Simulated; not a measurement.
# BaB5: from a guess to a relaxed structure, part 2 of 3

The task: take a trial cell of BaB5 to zero force and stress.

DFT PBE, scalar-relativistic, plane waves, PAW. The steps go on from the part before.

### Step 4. Coarse relaxation, continued

The end of the coarse run is made exact in the group found at a tolerance of 0.06 Å and reduced to its primitive cell.

Contents of input.yaml:

```yaml
crystal:
  lattice:
    - [4.9724065605, 0.0, 0.0]
    - [-2.4862032803, 4.3062303994, 0.0]
    - [0.0, 0.0, 2.9124364238]
  atoms:
    - { symbol: Ba, position: [0.0, 0.0, 0.0] }
    - { symbol: B, position: [0.3333333333, 0.6666666667, 0.0] }
    - { symbol: B, position: [0.6666666667, 0.3333333333, 0.0] }
    - { symbol: B, position: [0.5, 0.0, 0.5] }
    - { symbol: B, position: [0.5, 0.5, 0.5] }
    - { symbol: B, position: [0.0, 0.5, 0.5] }
basis:
  ecutwfc: 420
kpoints:
  mp_grid: { grid: [6, 6, 6] }
hamiltonian:
  xc: pbe
scf:
  occupations: { method: gaussian, width: 0.1 }
  lower_state_search: "off"
output:
  forces: true
  stress: true
  eigenvalues: true
relax:
  adjacent_minimum: "off"
  f_tol: 0.04
  max_steps: 70
  cell: { stress_tol: 0.4 }
```

On the command line:

```console
> dft run input.yaml --threads 1 --pin off --max-ram 2048MiB --backend cpu --events-out ev --progress --plain --runs-dir out
```

Standard output:

```text
Warning: RAYON_NUM_THREADS=1 ignored (pool sized by the plan → 1); use --threads N
Engine: dft, x86_64-unknown-linux-gnu
Pseudopotentials: kind: paw
Pseudopotential: Ba, paw, valence charge 10, recommended cutoff 420 eV (normal), Ba.paw
Pseudopotential: B, paw, valence charge 3, recommended cutoff 420 eV (normal), B.paw
Functional definition: PBE
  parameter kappa = 0.804
  parameter beta = 0.06672455060314922
  exchange = pbe_x(kappa = kappa, mu = beta*pi^2/3)
  correlation = pbe_c(beta = beta)
Crystal: 6 atoms, lattice volume = 62.362 Å³
Basis set: ecut = 420 eV, 1251 PW (Γ), exchange–correlation on 72×72×40 points (8 copies of the dense FFT grid, shifted against one another)
Bands: 19, of which v1, the nominal top of the filled ones, is band 13 counted from 1 (12 counted from 0)
Symmetry: 24 space group operations
Space group: P6/mmm (ITA 191), of the structure as read, at distance tolerance 4.0e-5 Å
k-points: 28 of 216
Non-local potential: Ba, projectors of the file, l = 0: 3, l = 1: 2, l = 2: 2, l = 3: 2
Non-local potential: B, projectors of the file, l = 0: 2, l = 1: 2, l = 2: 1
PAW form: soft (Blöchl's): semilocal exchange-correlation on the pseudo side does not see the compensation charge
PAW one-centre angular grid: Ba, 194 points (default); XC on 64 Gauss nodes
PAW one-centre angular grid: B, 110 points (default); XC on 64 Gauss nodes
Initial density: superposition of atomic densities (neutral atoms: chi_scale 0, normalization atom), corrected by the library's trained network
Initial wavefunctions: pseudopotential atomic-orbital guess
Functional: x = pbe(κ = 0.804, μ = 0.2195149727645171), c = pbe(β = 0.06672455060314922)
SCF iter   1: F=—  HF=-6722.297486 eV  |F-HF|=—  |Δ(HF+E_count)|=         —  Δρ=4.97e-3  dr2=1.66e-2  ethr=1.77e-3  ⟨swp⟩=8.3  Hψ=3384  notcnv=0
preconditioner: auto → none  [metal: Δε(μ)=0.048 eV  Ē_g=10.114 eV  σ=0.100 eV  W_gap=0.26  n_scr=8 (ndim 8)  ℏωp=22.6 eV  f_vac=0.000  D(μ)=1.88/eV (n_scr^D=8)  sad-step TF]
SCF iter   2: F=—  HF=-6722.296178 eV  |F-HF|=—  |Δ(HF+E_count)|=   1.31e-3  Δρ=2.84e-3  dr2=5.23e-3  ethr=6.63e-5  ⟨swp⟩=1.0  Hψ=757  notcnv=0
SCF iter   3: F=—  HF=-6722.295576 eV  |F-HF|=—  |Δ(HF+E_count)|=   6.02e-4  Δρ=7.78e-4  dr2=1.21e-3  ethr=2.09e-5  ⟨swp⟩=2.3  Hψ=817  notcnv=0
SCF iter   4: F=—  HF=-6722.295256 eV  |F-HF|=—  |Δ(HF+E_count)|=   3.20e-4  Δρ=2.97e-4  dr2=1.36e-4  ethr=4.83e-6  ⟨swp⟩=2.4  Hψ=734  notcnv=0
SCF iter   5: F=—  HF=-6722.295230 eV  |F-HF|=—  |Δ(HF+E_count)|=   2.54e-5  Δρ=1.33e-4  dr2=3.11e-5  ethr=5.43e-7  ⟨swp⟩=2.0  Hψ=779  notcnv=0
SCF iter   6: F=—  HF=-6722.295193 eV  |F-HF|=—  |Δ(HF+E_count)|=   3.72e-5  Δρ=5.81e-5  dr2=6.44e-6  ethr=1.24e-7  ⟨swp⟩=1.6  Hψ=639  notcnv=0
SCF iter   7: F=—  HF=-6722.295191 eV  |F-HF|=—  |Δ(HF+E_count)|=   1.82e-6  Δρ=1.10e-5  dr2=2.35e-7  ethr=2.58e-8  ⟨swp⟩=2.3  Hψ=730  notcnv=0
SCF iter   8: F=-6722.295191 eV  HF=-6722.295191 eV  |F-HF|=2.96e-10  |Δ(HF+E_count)|=   6.75e-8  Δρ=6.81e-7  dr2=4.39e-10  ethr=4.00e-10  ⟨swp⟩=7.8  Hψ=2618  notcnv=0
SCF 1 converged in 8 iterations: F = -6722.295191 eV  dr2 = 4.39e-10
relax step   1: F+E_penalty+E_count = -6722.29519140 eV  Δ(F+E_penalty+E_count) = +0.000e0 eV  max|allowed force component| = 2.776e-17 eV/Å  Δτ_max = 0.0000 Å  P = +0.689 GPa  Ω = 62.362 Å³  (8 SCF iters, dr2 threshold 1.00e-7 eV, accepted)
Crystal: 6 atoms, lattice volume = 62.568 Å³
Initial density: handed on by an earlier stage of this run
Initial wavefunctions: those handed on with the density
iter 1 solved again at ethr=1.23e-6 eV; its pass at ethr=3.10e-3 eV (dr2=3.06e-4 eV) is discarded
SCF iter   1: F=—  HF=-6722.297075 eV  |F-HF|=—  |Δ(HF+E_count)|=         —  Δρ=8.73e-4  dr2=3.57e-4  ethr=1.23e-6  ⟨swp⟩=2.0  Hψ=3453  notcnv=0
preconditioner: auto → none  [metal: Δε(μ)=0.077 eV  Ē_g=10.100 eV  σ=0.100 eV  W_gap=0.41  n_scr=8 (ndim 8)  ℏωp=22.5 eV  f_vac=0.000  D(μ)=2.24/eV (n_scr^D=14)]
SCF iter   2: F=—  HF=-6722.296970 eV  |F-HF|=—  |Δ(HF+E_count)|=   1.05e-4  Δρ=3.93e-4  dr2=5.26e-5  ethr=1.23e-6  ⟨swp⟩=2.6  Hψ=850  notcnv=0
SCF iter   3: F=—  HF=-6722.296967 eV  |F-HF|=—  |Δ(HF+E_count)|=   2.60e-6  Δρ=9.26e-5  dr2=4.65e-6  ethr=2.10e-7  ⟨swp⟩=2.1  Hψ=861  notcnv=0
iter 4 did not close the SCF: its close was put off for the readings that it lacked (scf_convergence_deferred on its scf_iter line)
SCF iter   4: F=-6722.296966 eV  HF=-6722.296966 eV  |F-HF|=3.54e-8  |Δ(HF+E_count)|=   6.70e-7  Δρ=2.12e-5  dr2=1.55e-7  ethr=1.86e-8  ⟨swp⟩=2.7  Hψ=861  notcnv=0
iter 5 did not close the SCF: its close was put off for the readings that it lacked (scf_convergence_deferred on its scf_iter line)
SCF iter   5: F=-6722.296966 eV  HF=-6722.296966 eV  |F-HF|=3.09e-11  |Δ(HF+E_count)|=   4.38e-9  Δρ=1.12e-6  dr2=3.63e-10  ethr=6.20e-10  ⟨swp⟩=2.0  Hψ=788  notcnv=0
SCF iter   6: F=-6722.296966 eV  HF=-6722.296966 eV  |F-HF|=4.55e-12  |Δ(HF+E_count)|=  1.06e-10  Δρ=2.37e-7  dr2=1.62e-11  ethr=1.45e-12  ⟨swp⟩=1.5  Hψ=1589  notcnv=0
SCF 2 converged in 6 iterations: F = -6722.296966 eV  dr2 = 1.62e-11
relax step   2: F+E_penalty+E_count = -6722.29696647 eV  Δ(F+E_penalty+E_count) = -1.775e-3 eV  max|allowed force component| = 7.710e-18 eV/Å  Δτ_max = 0.0000 Å  P = +0.179 GPa  Ω = 62.568 Å³  energy of the carried Pulay correction = -2.151e-4 eV  (6 SCF iters, dr2 threshold 6.00e-7 eV, accepted)
Crystal: 6 atoms, lattice volume = 62.557 Å³
Basis set: ecut = 420 eV, 1227 PW (Γ), exchange–correlation on 72×72×40 points (8 copies of the dense FFT grid, shifted against one another)
iter 1 solved again at ethr=1.33e-6 eV; its pass at ethr=3.10e-3 eV (dr2=3.31e-4 eV) is discarded
SCF iter   1: F=—  HF=-6722.297091 eV  |F-HF|=—  |Δ(HF+E_count)|=         —  Δρ=9.17e-4  dr2=3.93e-4  ethr=1.33e-6  ⟨swp⟩=2.1  Hψ=3504  notcnv=0
preconditioner: auto → none  [metal: Δε(μ)=0.050 eV  Ē_g=10.102 eV  σ=0.100 eV  W_gap=0.27  n_scr=8 (ndim 8)  ℏωp=22.5 eV  f_vac=0.000  D(μ)=2.20/eV (n_scr^D=8)]
SCF iter   2: F=—  HF=-6722.296979 eV  |F-HF|=—  |Δ(HF+E_count)|=   1.12e-4  Δρ=4.10e-4  dr2=5.71e-5  ethr=1.33e-6  ⟨swp⟩=2.5  Hψ=851  notcnv=0
SCF iter   3: F=—  HF=-6722.296977 eV  |F-HF|=—  |Δ(HF+E_count)|=   2.03e-6  Δρ=9.12e-5  dr2=4.65e-6  ethr=2.29e-7  ⟨swp⟩=2.1  Hψ=868  notcnv=0
iter 4 did not close the SCF: its close was put off for the readings that it lacked (scf_convergence_deferred on its scf_iter line)
SCF iter   4: F=-6722.296976 eV  HF=-6722.296976 eV  |F-HF|=6.09e-8  |Δ(HF+E_count)|=   6.51e-7  Δρ=2.29e-5  dr2=2.05e-7  ethr=1.86e-8  ⟨swp⟩=2.8  Hψ=870  notcnv=0
iter 5 did not close the SCF: its close was put off for the readings that it lacked (scf_convergence_deferred on its scf_iter line)
SCF iter   5: F=-6722.296976 eV  HF=-6722.296976 eV  |F-HF|=2.11e-10  |Δ(HF+E_count)|=   1.10e-8  Δρ=1.39e-6  dr2=8.18e-10  ethr=8.19e-10  ⟨swp⟩=2.3  Hψ=856  notcnv=0
SCF iter   6: F=-6722.296976 eV  HF=-6722.296976 eV  |F-HF|=2.64e-11  |Δ(HF+E_count)|=  6.37e-12  Δρ=3.55e-7  dr2=2.37e-11  ethr=3.27e-12  ⟨swp⟩=1.8  Hψ=1610  notcnv=0
the search or the solves at the SCF's close seem to have found levels that the self-consistency loop had missed (the run counts 1). By its estimate they hold under 1e-12 electrons; where the run keeps them, the occupations were computed again with them
SCF 3 converged in 6 iterations: F = -6722.296976 eV  dr2 = 2.37e-11
relax step   3: F+E_penalty+E_count = -6722.29697607 eV  Δ(F+E_penalty+E_count) = -9.596e-6 eV  max|allowed force component| = 1.850e-17 eV/Å  Δτ_max = 0.0000 Å  P = +0.139 GPa  Ω = 62.557 Å³  energy of the carried Pulay correction = -2.405e-4 eV  (6 SCF iters, dr2 threshold 6.00e-7 eV, accepted)
Crystal: 6 atoms, lattice volume = 62.644 Å³
iter 1 solved again at ethr=3.54e-7 eV; its pass at ethr=3.10e-3 eV (dr2=8.84e-5 eV) is discarded
SCF iter   1: F=—  HF=-6722.297357 eV  |F-HF|=—  |Δ(HF+E_count)|=         —  Δρ=4.81e-4  dr2=1.07e-4  ethr=3.54e-7  ⟨swp⟩=2.1  Hψ=3428  notcnv=0
preconditioner: auto → none  [insulator: Δε(μ)=0.122 eV  Ē_g=10.094 eV  σ=0.100 eV  W_gap=0.61  n_scr=8 (ndim 8)  ℏωp=22.5 eV  f_vac=0.000  D(μ)=2.27/eV (n_scr^D=14)  ε∞_Penn≈6.0]
SCF iter   2: F=—  HF=-6722.297303 eV  |F-HF|=—  |Δ(HF+E_count)|=   5.38e-5  Δρ=2.13e-4  dr2=1.54e-5  ethr=3.54e-7  ⟨swp⟩=2.6  Hψ=866  notcnv=0
SCF iter   3: F=—  HF=-6722.297303 eV  |F-HF|=—  |Δ(HF+E_count)|=   3.22e-7  Δρ=4.81e-5  dr2=1.21e-6  ethr=6.17e-8  ⟨swp⟩=2.0  Hψ=868  notcnv=0
iter 4 did not close the SCF: its close was put off for the readings that it lacked (scf_convergence_deferred on its scf_iter line)
SCF iter   4: F=-6722.297303 eV  HF=-6722.297303 eV  |F-HF|=1.80e-8  |Δ(HF+E_count)|=   1.42e-7  Δρ=1.13e-5  dr2=5.35e-8  ethr=4.85e-9  ⟨swp⟩=2.8  Hψ=855  notcnv=0
iter 5 did not close the SCF: its close was put off for the readings that it lacked (scf_convergence_deferred on its scf_iter line)
SCF iter   5: F=-6722.297303 eV  HF=-6722.297303 eV  |F-HF|=8.37e-11  |Δ(HF+E_count)|=   3.30e-9  Δρ=7.04e-7  dr2=2.41e-10  ethr=2.14e-10  ⟨swp⟩=2.4  Hψ=872  notcnv=0
SCF iter   6: F=-6722.297303 eV  HF=-6722.297303 eV  |F-HF|=5.46e-12  |Δ(HF+E_count)|=  1.09e-11  Δρ=1.83e-7  dr2=7.04e-12  ethr=1.00e-12  ⟨swp⟩=1.3  Hψ=1448  notcnv=0
SCF 4 converged in 6 iterations: F = -6722.297303 eV  dr2 = 7.04e-12
relax step   4: F+E_penalty+E_count = -6722.29730275 eV  Δ(F+E_penalty+E_count) = -3.267e-4 eV  max|allowed force component| = 7.710e-18 eV/Å  Δτ_max = 0.0000 Å  P = -0.020 GPa  Ω = 62.644 Å³  energy of the carried Pulay correction = -2.997e-4 eV  (6 SCF iters, dr2 threshold 4.44e-7 eV, accepted)
Initial wavefunctions: pseudopotential atomic-orbital guess (no wavefunctions were taken with the density)
iter 1 solved again at ethr=1.54e-6 eV; its pass at ethr=3.10e-3 eV (dr2=3.85e-4 eV) is discarded
SCF iter   1: F=—  HF=-6722.297671 eV  |F-HF|=—  |Δ(HF+E_count)|=         —  Δρ=2.23e-5  dr2=3.45e-8  ethr=1.54e-6  ⟨swp⟩=2.1  Hψ=4429  notcnv=0
eigensolver tolerance schedule: the retry pair's looser diagonalisation over-reported the residual by 11166.42 of it (diagonalisation noise at an unbounded share of the residual, at the tolerance the schedule requests for it); recorded, not acted on — ethr = c·dr2/N_el stays at c = 1.0e-1
preconditioner: auto → none  [insulator: Δε(μ)=0.123 eV  Ē_g=10.094 eV  σ=0.100 eV  W_gap=0.61  n_scr=8 (ndim 8)  ℏωp=22.5 eV  f_vac=0.000  D(μ)=2.26/eV (n_scr^D=14)  ε∞_Penn≈6.0]
SCF iter   2: F=—  HF=-6722.297638 eV  |F-HF|=—  |Δ(HF+E_count)|=   3.25e-5  Δρ=1.16e-5  dr2=1.18e-8  ethr=1.38e-10  ⟨swp⟩=3.1  Hψ=1148  notcnv=0
iter 3 did not close the SCF: its close was put off for the readings that it lacked (scf_convergence_deferred on its scf_iter line)
SCF iter   3: F=-6722.297638 eV  HF=-6722.297638 eV  |F-HF|=1.01e-8  |Δ(HF+E_count)|=   5.83e-8  Δρ=4.53e-6  dr2=1.55e-9  ethr=4.72e-11  ⟨swp⟩=2.5  Hψ=838  notcnv=0
iter 4 did not close the SCF: its close was put off for the readings that it lacked (scf_convergence_deferred on its scf_iter line)
SCF iter   4: F=-6722.297638 eV  HF=-6722.297638 eV  |F-HF|=5.46e-12  |Δ(HF+E_count)|=   1.05e-8  Δρ=3.25e-7  dr2=4.07e-11  ethr=6.20e-12  ⟨swp⟩=2.0  Hψ=864  notcnv=0
iter 5 did not close the SCF: its close was put off for the readings that it lacked (scf_convergence_deferred on its scf_iter line)
SCF iter   5: F=-6722.297638 eV  HF=-6722.297638 eV  |F-HF|=6.37e-12  |Δ(HF+E_count)|=  1.09e-11  Δρ=1.20e-7  dr2=7.43e-12  ethr=1.00e-12  ⟨swp⟩=1.0  Hψ=532  notcnv=0
iter 6 did not close the SCF: its close was put off for the readings that it lacked (scf_convergence_deferred on its scf_iter line)
SCF iter   6: F=-6722.297638 eV  HF=-6722.297638 eV  |F-HF|=1.82e-12  |Δ(HF+E_count)|=  5.46e-12  Δρ=4.45e-8  dr2=6.88e-13  ethr=1.00e-12  ⟨swp⟩=1.0  Hψ=532  notcnv=0
SCF iter   7: F=-6722.297638 eV  HF=-6722.297638 eV  |F-HF|=0.00e0  |Δ(HF+E_count)|=  1.82e-12  Δρ=1.20e-8  dr2=7.43e-14  ethr=1.00e-12  ⟨swp⟩=1.4  Hψ=1196  notcnv=0
SCF 5 converged in 7 iterations: F = -6722.297638 eV  dr2 = 7.43e-14
relax step   5: F+E_penalty+E_count = -6722.29763849 eV  Δ(F+E_penalty+E_count) = -3.357e-4 eV  max|allowed force component| = 3.701e-17 eV/Å  Δτ_max = 0.0000 Å  P = -0.017 GPa  Ω = 62.644 Å³  stress off target by 1.17e-1 GPa  SCF on the basis re-selected at this cell (its energy is not comparable with the rows above)  (7 SCF iters)
basis re-selected at this cell: Δ(F+E_penalty+E_count) = -3.357e-4 eV, ΔP = +0.003 GPa vs the last step (what re-selecting the basis moved, of the pressure what is left beyond the Pulay correction that the steps carried, after the strain that the cell walked since its last selection, with what the two solves' SCF thresholds leave and, on support functions, any second-order correction that the steps lacked; it is no measure of the basis error at this ecutwfc). This SCF's stress stands 1.17e-1 GPa from its target on what of the cell is left free (relax.cell.stress_tol is 4.00e-1 GPa) and its largest allowed force component is 3.70e-17 eV/Å (relax.f_tol is 4.00e-2 eV/Å): within both
SCF converged after 7 iterations
Free energy (F): -6722.297638 eV
Harris-Foulkes:  -6722.297638 eV  (|F-HF|=0.00e0)
Internal energy: -6722.286342 eV  (E = F + TS)
E sigma→0 (E₀):  -6722.291990 eV
Entropy (-TS):   -0.011296 eV (-1.883 meV/atom)
Fermi energy:    12.175616 eV
--- Per-component energies (eV) ---
  E_band       = 86.770622
  E_kinetic    = 394.808053
  E_local      = -156.872468  (includes V_loc(G=0)·N_el)
  E_nonlocal   = 119.835791
  E_hartree    = 50.650357
  E_xc         = -326.135178
  E_vxc        = -323.540682  (∫ρ·V_xc dr)
  E_paw        = -5618.465129  (= ΣΔE_a)
  E_vpaw       = -48.760775  (= ΣTr[D̂ρ^β])
  E_aug_tail   = -0.000011  (compensation charges beyond the density's cutoff)
  E_ewald      = -1186.107758
  E_smearing   = -0.011296  (= −TS)
  E_closure    = 0.000000  (closes the sum)
  Σ components = -6722.297638   (vs F -6722.297638, Δ=0.00e0)
--- Forces (eV/Å), atoms counted from 1 ---
  atom   1  Ba     0.00000000     0.00000000     0.00000000
  atom   2  B     -0.00000000     0.00000000     0.00000000
  atom   3  B     -0.00000000    -0.00000000     0.00000000
  atom   4  B     -0.00000000     0.00000000     0.00000000
  atom   5  B     -0.00000000     0.00000000     0.00000000
  atom   6  B     -0.00000000     0.00000000     0.00000000
  max |Σ_I F_I| component: 1.85e-17 eV/Å
--- Stress (GPa, compression-positive) ---
       -0.083618       0.000000       0.000000
       -0.000000      -0.083618       0.000000
        0.000000       0.000000       0.117022
  P = ⅓ Tr σ = -0.0167 GPa (-0.167 kbar)
--- Band table (eV; the first three rows and the last of 28) ---
  k-point 0: bands = ["-15.2640", "-1.1208", "-1.1208", "-0.6786", "2.3567", "3.3680", "4.5227", "4.5227", "10.3918", "10.4980", "10.4980", "12.6424", "15.2807", "15.7779", "15.7779", "16.1052", "16.1052", "16.3380", "18.5660"]
  k-point 1: bands = ["-15.0171", "-0.8376", "-0.8376", "-0.5480", "0.8423", "3.7148", "4.8896", "4.8896", "8.4600", "10.3138", "10.3138", "13.0406", "13.7354", "13.7354", "14.8946", "14.8946", "15.4022", "16.6282", "19.2017"]
  k-point 2: bands = ["-14.4505", "-2.2923", "-0.1704", "-0.1704", "1.1132", "4.6780", "5.5044", "5.9442", "5.9442", "9.2338", "9.2338", "10.1218", "10.8339", "10.8339", "14.4632", "14.4632", "17.3645", "19.3391", "19.4411"]
  k-point 27: bands = ["-14.0924", "-3.1853", "-0.4058", "-0.4058", "3.0533", "3.0533", "5.5930", "5.5930", "7.2783", "8.6888", "9.9609", "9.9609", "12.4424", "12.4424", "14.3587", "15.0003", "15.5728", "15.5728", "16.4607"]
--- Relaxed structure (4 steps of the walk, 4 accepted, 1 SCFs on fresh bases) ---
  F+E_penalty+E_count = -6722.29763849 eV   max|allowed force component| = 3.701e-17 eV/Å   (the final SCF, on the basis selected at the relaxed cell)
  cell:  # Å, volume = 62.6441 Å³
    - [4.963721583589688, 2.8817132550872822e-11, -2.4954034614249496e-33]
    - [-2.4818607918198006, 4.298708988687384, 2.119106081648685e-33]
    - [-1.461606939148598e-33, 5.893576367534668e-34, 2.935855192291052]
  atoms:
    - { symbol: Ba, position: [7.239047231601995e-35, 3.5173771807141947e-35, 1.5426948355313405e-37] }
    - { symbol: B, position: [0.3333333333333333, 0.6666666666666667, -4.150925406301741e-36] }
    - { symbol: B, position: [0.6666666666666667, 0.33333333333333337, -2.619352324235892e-35] }
    - { symbol: B, position: [0.5, -4.038968520236971e-28, 0.5] }
    - { symbol: B, position: [0.5, 0.49999999999999994, 0.5] }
    - { symbol: B, position: [-5.551115123125783e-17, 0.5, 0.5] }
```

Wall time 16 s (1 thread of Intel Xeon Platinum 8259CL at 2.50GHz (Skylake/Cascade Lake), shared host); peak memory 0.41 GiB.

Step by step:

| step | E - E(step 1) (eV/cell) | largest force component (eV/Å) | pressure (GPa) | volume (Å³) |
| --- | --- | --- | --- | --- |
| 1 | 0.0000 | 0.0000 | 0.69 | 62.36 |
| 2 | -0.0018 | 0.0000 | 0.18 | 62.57 |
| 3 | -0.0018 | 0.0000 | 0.14 | 62.56 |
| 4 | -0.0021 | 0.0000 | -0.02 | 62.64 |
| 5 | -0.0024 | 0.0000 | -0.02 | 62.64 |

Step 1 is the start. Step 5 repeats the geometry before it on a plane-wave basis chosen anew for that cell, so its energy need not be comparable with the rows above.

|  | before | after | change |
| --- | --- | --- | --- |
| a (Å) | 4.972 | 4.964 | -0.2 % |
| b (Å) | 4.972 | 4.964 | -0.2 % |
| c (Å) | 2.912 | 2.936 | +0.8 % |
| volume (Å³/atom) | 10.39 | 10.44 | +0.5 % |
| shortest distance (Å) | 2.045 | 2.051 | +0.3 % |
| space group (0.01 Å) | P6/mmm | P6/mmm | same |

Forces and stress were held to the start's 24 operations: a distortion of lower symmetry was not tested.

[end of part 2 of 3]
